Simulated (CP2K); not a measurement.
# InCNF2 (SMILES N#[C][In]([F])[F]): BLYP-D3(BJ)/DZVP-MOLOPT-SR-GTH (core potential)

Aim: the energy change on altering one bond length of InCNF2 at BLYP-D3(BJ)/DZVP-MOLOPT-SR-GTH (core potential), from 2 runs. 

The calculation is run with CP2K 2026.2.

## (1) The structure to begin with

The species is InCNF2 (5 atoms), meant as a singlet with charge 0. SMILES: `N#[C][In]([F])[F]`. Geometry: relaxed at PBE0-D4/def2-TZVP.

Bond lengths: N1–C2 1.152 Å, C2–In3 2.072 Å, In3–F4 1.919 Å, In3–F5 1.919 Å. Angles: N1–C2–In3 180.0°, C2–In3–F4 123.5°, C2–In3–F5 123.5°, F4–In3–F5 112.9°.

## (2) A single-point energy at BLYP-D3(BJ)/DZVP-MOLOPT-SR-GTH (core potential)

Input file calc.inp:

```
&GLOBAL
  PROJECT calc
  RUN_TYPE ENERGY
  PRINT_LEVEL MEDIUM
&END GLOBAL

&FORCE_EVAL
  METHOD QUICKSTEP
  &DFT
    BASIS_SET_FILE_NAME BASIS_MOLOPT
    POTENTIAL_FILE_NAME GTH_POTENTIALS
    &QS
      METHOD GPW
      EPS_DEFAULT 1.0E-10
    &END QS
    &MGRID
      CUTOFF 400
      REL_CUTOFF 50
      NGRIDS 4
    &END MGRID
    &POISSON
      PERIODIC NONE
      POISSON_SOLVER WAVELET
    &END POISSON
    &SCF
      SCF_GUESS ATOMIC
      EPS_SCF 1.0E-06
      MAX_SCF 80
      ADDED_MOS 3
      &DIAGONALIZATION
        ALGORITHM STANDARD
      &END DIAGONALIZATION
      &MIXING
        METHOD BROYDEN_MIXING
        ALPHA 0.3
        NBUFFER 8
      &END MIXING
    &END SCF
    &XC
      &XC_FUNCTIONAL BLYP
      &END XC_FUNCTIONAL
      &VDW_POTENTIAL
        POTENTIAL_TYPE PAIR_POTENTIAL
        &PAIR_POTENTIAL
          TYPE DFTD3(BJ)
          PARAMETER_FILE_NAME dftd3.dat
          REFERENCE_FUNCTIONAL BLYP
          R_CUTOFF 15
        &END PAIR_POTENTIAL
      &END VDW_POTENTIAL
    &END XC
    &PRINT
      &MOMENTS
        PERIODIC F
        REFERENCE COM
        MAX_MOMENT 1
      &END MOMENTS
      &MO ON
        ENERGIES T
        OCCUPATION_NUMBERS T
        NDIGITS 6
        &EACH
          QS_SCF 0
        &END EACH
        ADD_LAST NUMERIC
      &END MO
      &HIRSHFELD OFF
      &END HIRSHFELD
    &END PRINT
  &END DFT
  &SUBSYS
    &CELL
      ABC 13.8 13.8 13.8
      PERIODIC NONE
    &END CELL
    &COORD
      UNIT bohr
      N      2.4528645    -3.0088219     3.0039086
      C      1.3698625    -1.6824232     1.6603134
      In    -0.5782562     0.7035450    -0.7564574
      F     -3.5377563    -0.2925296    -2.5993183
      F      0.3875828     4.1411458    -1.3864921
    &END COORD
    &TOPOLOGY
      &CENTER_COORDINATES
      &END CENTER_COORDINATES
    &END TOPOLOGY
    &KIND N
      BASIS_SET DZVP-MOLOPT-SR-GTH-q5
      POTENTIAL GTH-BLYP-q5
    &END KIND
    &KIND C
      BASIS_SET DZVP-MOLOPT-SR-GTH-q4
      POTENTIAL GTH-BLYP-q4
    &END KIND
    &KIND In
      BASIS_SET DZVP-MOLOPT-SR-GTH-q13
      POTENTIAL GTH-BLYP-q13
    &END KIND
    &KIND F
      BASIS_SET DZVP-MOLOPT-SR-GTH-q7
      POTENTIAL GTH-BLYP-q7
    &END KIND
  &END SUBSYS
&END FORCE_EVAL
```

Launch:

```bash
$ OMP_NUM_THREADS=1 cp2k.psmp -i calc.inp > calc.out 2>&1
```

Standard output:

```text
CP2K| version string:                                       CP2K version 2026.2
[...]
 GLOBAL| Method name                                                        CP2K
[...]
 GLOBAL| Run type                                                         ENERGY
[...]
 DFT| Spin restricted Kohn-Sham (RKS) calculation                            RKS
 DFT| Multiplicity                                                             1
[...]
 DFT| Charge                                                                   0
[...]
 FUNCTIONAL| BECKE88:
 FUNCTIONAL| LYP:
[...]
 QS| Method:                                                                 GPW
[...]
 QS| Density cutoff [a.u.]:                                                200.0
[...]
 QS| Relative density cutoff [a.u.]:                                        25.0
[...]
                             - Atoms:                                          5
[...]
                             - Spherical basis functions:                     77
[...]
 Number of electrons:                                                         36
[...]
     1 NoMix/Diag. 0.30E+00    6.2     1.53653908      -119.7961890906 -1.20E+02
[...]
    35 Broy./Diag. 0.30E+00    6.3     0.00000095      -120.1893882506  2.13E-06
  *** SCF run converged in    35 steps ***
[...]
  Overlap energy of the core charge distribution:               0.00000727810011
  Self energy of the core charge distribution:               -257.51354394538959
  Core Hamiltonian energy:                                     75.92764146963211
  Hartree energy:                                              82.24182050910528
  Exchange-correlation energy:                                -20.83844807416282
  Dispersion energy:                                           -0.00686548791588
  Total energy:                                              -120.18938825063081
[...]
                     Mulliken Population Analysis
 #  Atom  Element  Kind  Atomic population                           Net charge
       1     N        1          5.319561                             -0.319561
       2     C        2          3.715920                              0.284080
       3     In       3         12.163017                              0.836983
       4     F        4          7.400621                             -0.400621
       5     F        4          7.400881                             -0.400881
 # Total charge                             36.000000                  0.000000
[...]
  Dipole moment [Debye]
    X= -0.1701048E+00 Y=  0.2107259E+00 Z= -0.2165204E+00  Total=      0.3467306
 ENERGY| Total FORCE_EVAL ( QS ) energy [hartree]           -120.189388250630813
[...]
```

Run time: 3.6 min. Hardware: 1 thread of Arm Neoverse V1, shared host; peak memory 3.8 GiB.

## (3) The distorted shape at the same level

Input file molecule.inp:

```
&global
 project molecule
 run_type ENERGY
 print_level MEDIUM
&end global

&force_eval
 method Quickstep
 &dft
  basis_set_file_name BASIS_MOLOPT
  potential_file_name GTH_POTENTIALS
  &qs
   method GPW
   eps_default 1.0E-10
  &end qs
  &mgrid
   cutoff 400
   rel_cutoff 50
   ngrids 4
  &end mgrid
  &poisson
   periodic NONE
   poisson_solver WAVELET
  &end poisson
  &scf
   scf_guess ATOMIC
   eps_scf 1.0E-06
   max_scf 40
   &ot
    minimizer DIIS
    preconditioner FULL_ALL
   &end ot
   &outer_scf
    eps_scf 1.0E-06
    max_scf 5
   &end outer_scf
  &end scf
  &xc
   &xc_functional BLYP
   &end xc_functional
   &vdw_potential
    potential_type PAIR_POTENTIAL
    &pair_potential
     type DFTD3(BJ)
     parameter_file_name dftd3.dat
     reference_functional BLYP
     r_cutoff 15
    &end pair_potential
   &end vdw_potential
  &end xc
  &print
   &moments
    periodic F
    reference COM
    max_moment 1
   &end moments
   &mo_cubes
    nlumo 1
    nhomo -1
    write_cube F
   &end mo_cubes
   &hirshfeld OFF
   &end hirshfeld
  &end print
 &end dft
 &subsys
  &cell
   abc 14 14 14
   periodic NONE
  &end cell
  &coord
   N      1.469914    -1.802751     1.802881
   C      0.724900    -0.890300     0.878600
   In    -0.306000     0.372300    -0.400300
   F     -1.872100    -0.154800    -1.375500
   F      0.205100     2.191400    -0.733700
  &end coord
  &topology
   &center_coordinates
   &end center_coordinates
  &end topology
  &kind N
   basis_set DZVP-MOLOPT-SR-GTH-q5
   potential GTH-BLYP-q5
  &end kind
  &kind C
   basis_set DZVP-MOLOPT-SR-GTH-q4
   potential GTH-BLYP-q4
  &end kind
  &kind In
   basis_set DZVP-MOLOPT-SR-GTH-q13
   potential GTH-BLYP-q13
  &end kind
  &kind F
   basis_set DZVP-MOLOPT-SR-GTH-q7
   potential GTH-BLYP-q7
  &end kind
 &end subsys
&end force_eval
```

Launch:

```bash
$ OMP_NUM_THREADS=1 cp2k.psmp -i molecule.inp > molecule.out 2>&1
```

Standard output:

```text
CP2K| version string:                                       CP2K version 2026.2
[...]
 GLOBAL| Method name                                                        CP2K
[...]
 GLOBAL| Run type                                                         ENERGY
[...]
 DFT| Spin restricted Kohn-Sham (RKS) calculation                            RKS
 DFT| Multiplicity                                                             1
[...]
 DFT| Charge                                                                   0
[...]
 FUNCTIONAL| BECKE88:
 FUNCTIONAL| LYP:
[...]
 QS| Method:                                                                 GPW
[...]
 QS| Density cutoff [a.u.]:                                                200.0
[...]
 QS| Relative density cutoff [a.u.]:                                        25.0
[...]
                             - Atoms:                                          5
[...]
                             - Spherical basis functions:                     77
[...]
 Number of electrons:                                                         36
[...]
     1 OT DIIS     0.15E+00    6.2     0.33820176      -116.5166492867 -1.17E+02
[...]
    14 OT DIIS     0.15E+00    5.3     0.00000050      -120.0779252653 -9.27E-11
  *** SCF run converged in    14 steps ***
[...]
  Overlap energy of the core charge distribution:               0.00000001845611
  Self energy of the core charge distribution:               -257.51354394538959
  Core Hamiltonian energy:                                     75.11619805401192
  Hartree energy:                                              82.92029665138581
  Exchange-correlation energy:                                -20.59427716185050
  Dispersion energy:                                           -0.00659888193062
  Total energy:                                              -120.07792526531686
[...]
                     Mulliken Population Analysis
 #  Atom  Element  Kind  Atomic population                           Net charge
       1     N        1          5.186061                             -0.186061
       2     C        2          3.826437                              0.173563
       3     In       3         12.192045                              0.807955
       4     F        4          7.397971                             -0.397971
       5     F        4          7.397485                             -0.397485
 # Total charge                             36.000000                 -0.000000
[...]
  Dipole moment [Debye]
    X= -0.1039660E+00 Y=  0.1272758E+00 Z= -0.1329960E+00  Total=      0.2114143
[...]
 HOMO - LUMO gap [eV] :    3.524979
 ENERGY| Total FORCE_EVAL ( QS ) energy [hartree]           -120.077925265316864
[...]
```

It took 4.8 min on 1 thread of Arm Neoverse V1, shared host; peak memory 1.9 GiB.

## (4) Results

At BLYP-D3(BJ)/DZVP-MOLOPT-SR-GTH (core potential):

| quantity | value |
| --- | --- |
| first shape: total energy | -120.18939 Eh |
| first shape: dipole moment | 0.35 D |
| first shape: HOMO energy | -8.99 eV |
| first shape: LUMO energy | -3.83 eV |
| first shape: HOMO–LUMO gap | 5.16 eV |
| first shape: dispersion energy | -18.03 kJ/mol |
| distorted shape: total energy | -120.07793 Eh |
| distorted shape: dipole moment | 0.21 D |
| distorted shape: HOMO energy | -7.91 eV |
| distorted shape: LUMO energy | -4.39 eV |
| distorted shape: HOMO–LUMO gap | 3.52 eV |
| distorted shape: dispersion energy | -17.33 kJ/mol |
| energy change with the N1–C2 bond stretched from 1.152 to 1.497 Å | 3.033 eV |

With the N1–C2 bond stretched from 1.152 to 1.497 Å the energy rises by 3.03 eV (70 kcal/mol). The first shape isn't relaxed at this level, so the change isn't measured from a minimum.
